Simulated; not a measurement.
**CH3Cl2Si (SMILES [CH2][SiH](Cl)Cl) at UPBE/6-31G(d) (spherical functions)**

What is the vertical ionisation energy of CH3Cl2Si at UPBE/6-31G* (spherical functions)? 

Program for the calculation: unnamed code.

58 further runs of the same task are left out: 2 that didn't finish, 56 set aside as unsound or not needed. Runs told in other sessions of the task aren't counted.

**1. The system as given**

The species is CH3Cl2Si (7 atoms), meant as a doublet with charge 0. As SMILES, `[CH2][SiH](Cl)Cl`. Geometry: relaxed at PBE0-D4/def2-TZVP. This is one conformer, not always the lowest.

Bond lengths: C1–Si2 1.823 Å, Si2–Cl3 2.049 Å, Si2–Cl4 2.049 Å, C1–H5 1.085 Å, C1–H6 1.085 Å, Si2–H7 1.475 Å. Angles: C1–Si2–Cl3 110.0°, C1–Si2–Cl4 110.0°, Cl3–Si2–Cl4 107.9°, C1–Si2–H7 112.5°, Cl3–Si2–H7 108.1°, Cl4–Si2–H7 108.2°, Si2–C1–H5 122.1°, Si2–C1–H6 122.1°, H5–C1–H6 115.8°.

**2. A single-point energy at UPBE/6-31G(d) (spherical functions)**

File molecule.yaml:

```yaml
basis:
  gaussian:
    orbitals: 6-31G_st_-spherical.json
crystal:
  periodic: [false, false, false]
  atoms:
    - {symbol: C, position_ang: [-0.692700, 0.892600, 0.197500]}
    - {symbol: Si, position_ang: [0.466300, -0.499500, -0.003900]}
    - {symbol: Cl, position_ang: [1.593800, -0.235400, -1.694300]}
    - {symbol: Cl, position_ang: [-0.574000, -2.252500, -0.209200]}
    - {symbol: H, position_ang: [-1.447700, 1.127200, -0.545500]}
    - {symbol: H, position_ang: [-0.668800, 1.540600, 1.067500]}
    - {symbol: H, position_ang: [1.384500, -0.641000, 1.142000]}
output: {orbitals: {seedname: orbitals}}
hamiltonian:
  xc: pbe
magnetization:
  spin_polarized: true
  initial_magnetization: 1
accuracy: high
```

The basis set 6-31G* is read from a file made from the Basis Set Exchange's data (not shown).

Run with:

```sh
$ dft run molecule.yaml --threads 1 --pin off --max-ram 3480MiB --events-out events.jsonl --progress --plain --runs-dir runs
```

Output:

```text
Warning: RAYON_NUM_THREADS=1 ignored (pool sized by the plan → 1); use --threads N
Functional definition: PBE
  name "PBE"
  parameter kappa = 0.804
  parameter beta = 0.06672455060314922
  exchange = pbe_x(kappa = kappa, mu = beta*pi^2/3)
  correlation = pbe_c(beta = beta)
1599 factors; integrals over basis functions are off by at most 3.7e-9 eV
mean field evaluation 1: about -33987.3011 eV, gradient 3.0e1 eV
mean field evaluation 2: about -33978.4025 eV, gradient 4.5e1 eV
mean field evaluation 4: about -33992.3150 eV, gradient 2.6e0 eV
mean field evaluation 8: about -33992.3438 eV, gradient 6.3e-2 eV
mean field evaluation 16: about -33992.3438 eV, gradient 6.8e-6 eV
mean field -33992.34379350 eV, -1249.1955935730 hartree, gradient 7.4e-8 eV, S^2 0.753095; 0 other end points of the search recorded, 0 dependent functions left out
reference -33992.34379644 eV, -1249.1955936811 hartree; 29, 28 occupied and 45, 46 virtual orbitals, 1599 factors
Total energy: -33992.34379644 eV, -1249.1955936811 hartree
```

Run time: 8.4 s. Hardware: 1 thread of Arm Neoverse V2, shared host; peak memory 0.25 GiB.

**3. The singlet cation at the same level**

File run.yaml:

```yaml
crystal:
  periodic: [false, false, false]
  atoms:
    - {symbol: C, position_ang: [-0.692700, 0.892600, 0.197500]}
    - {symbol: Si, position_ang: [0.466300, -0.499500, -0.003900]}
    - {symbol: Cl, position_ang: [1.593800, -0.235400, -1.694300]}
    - {symbol: Cl, position_ang: [-0.574000, -2.252500, -0.209200]}
    - {symbol: H, position_ang: [-1.447700, 1.127200, -0.545500]}
    - {symbol: H, position_ang: [-0.668800, 1.540600, 1.067500]}
    - {symbol: H, position_ang: [1.384500, -0.641000, 1.142000]}
basis:
  gaussian:
    orbitals: 6-31G_st_-spherical.json
total_charge: 1
hamiltonian:
  xc: pbe
accuracy: high
output: {orbitals: {seedname: orbitals}}
```

The basis set 6-31G* is read from a file made from the Basis Set Exchange's data (not shown).

Run with:

```sh
$ dft run run.yaml --threads 1 --pin off --max-ram 3480MiB --events-out events.jsonl --progress --plain --runs-dir runs
```

Output (excerpt; [...] marks lines left out):

```text
Warning: RAYON_NUM_THREADS=1 ignored (pool sized by the plan → 1); use --threads N
[... 6 set-up lines as earlier in the session ...]
1598 factors; integrals over basis functions are off by at most 3.7e-9 eV
mean field evaluation 1: about -33979.6796 eV, gradient 3.3e1 eV
mean field evaluation 2: about -33979.2142 eV, gradient 3.5e1 eV
mean field evaluation 4: about -33982.5943 eV, gradient 7.6e0 eV
mean field evaluation 8: about -33982.8180 eV, gradient 1.2e-1 eV
mean field evaluation 16: about -33982.8033 eV, gradient 1.9e-4 eV
mean field evaluation 32: about -33981.9516 eV, gradient 6.6e0 eV
mean field -33982.80328212 eV, -1248.8449862467 hartree, gradient 2.1e-8 eV, S^2 0.000000; 3 other end points of the search recorded, 0 dependent functions left out
reference -33982.80328518 eV, -1248.8449863588 hartree; 28, 28 occupied and 46, 46 virtual orbitals, 1598 factors
Total energy: -33982.80328518 eV, -1248.8449863588 hartree
```

Wall time 6.6 s (1 thread of Arm Neoverse V2, shared host); peak memory 0.19 GiB.

**4. What came out**

At UPBE/6-31G* (spherical functions):

| quantity | value |
| --- | --- |
| doublet CH3Cl2Si: total energy | -1249.19559 Eh |
| doublet CH3Cl2Si: HOMO energy (highest over α and β) | -6.19 eV |
| doublet CH3Cl2Si: LUMO energy (lowest over α and β) | -4.06 eV |
| doublet CH3Cl2Si: ⟨S²⟩ | 0.753 |
| singlet cation: total energy | -1248.84499 Eh |
| singlet cation: HOMO energy | -13.25 eV |
| singlet cation: LUMO energy | -12.53 eV |
| singlet cation: HOMO–LUMO gap | 0.72 eV |
| vertical ionisation energy (to the singlet cation) | 9.541 eV |

The vertical ionisation energy comes to 9.54 eV (220 kcal/mol). Only the singlet of the ionised species was computed; a triplet could lie lower.
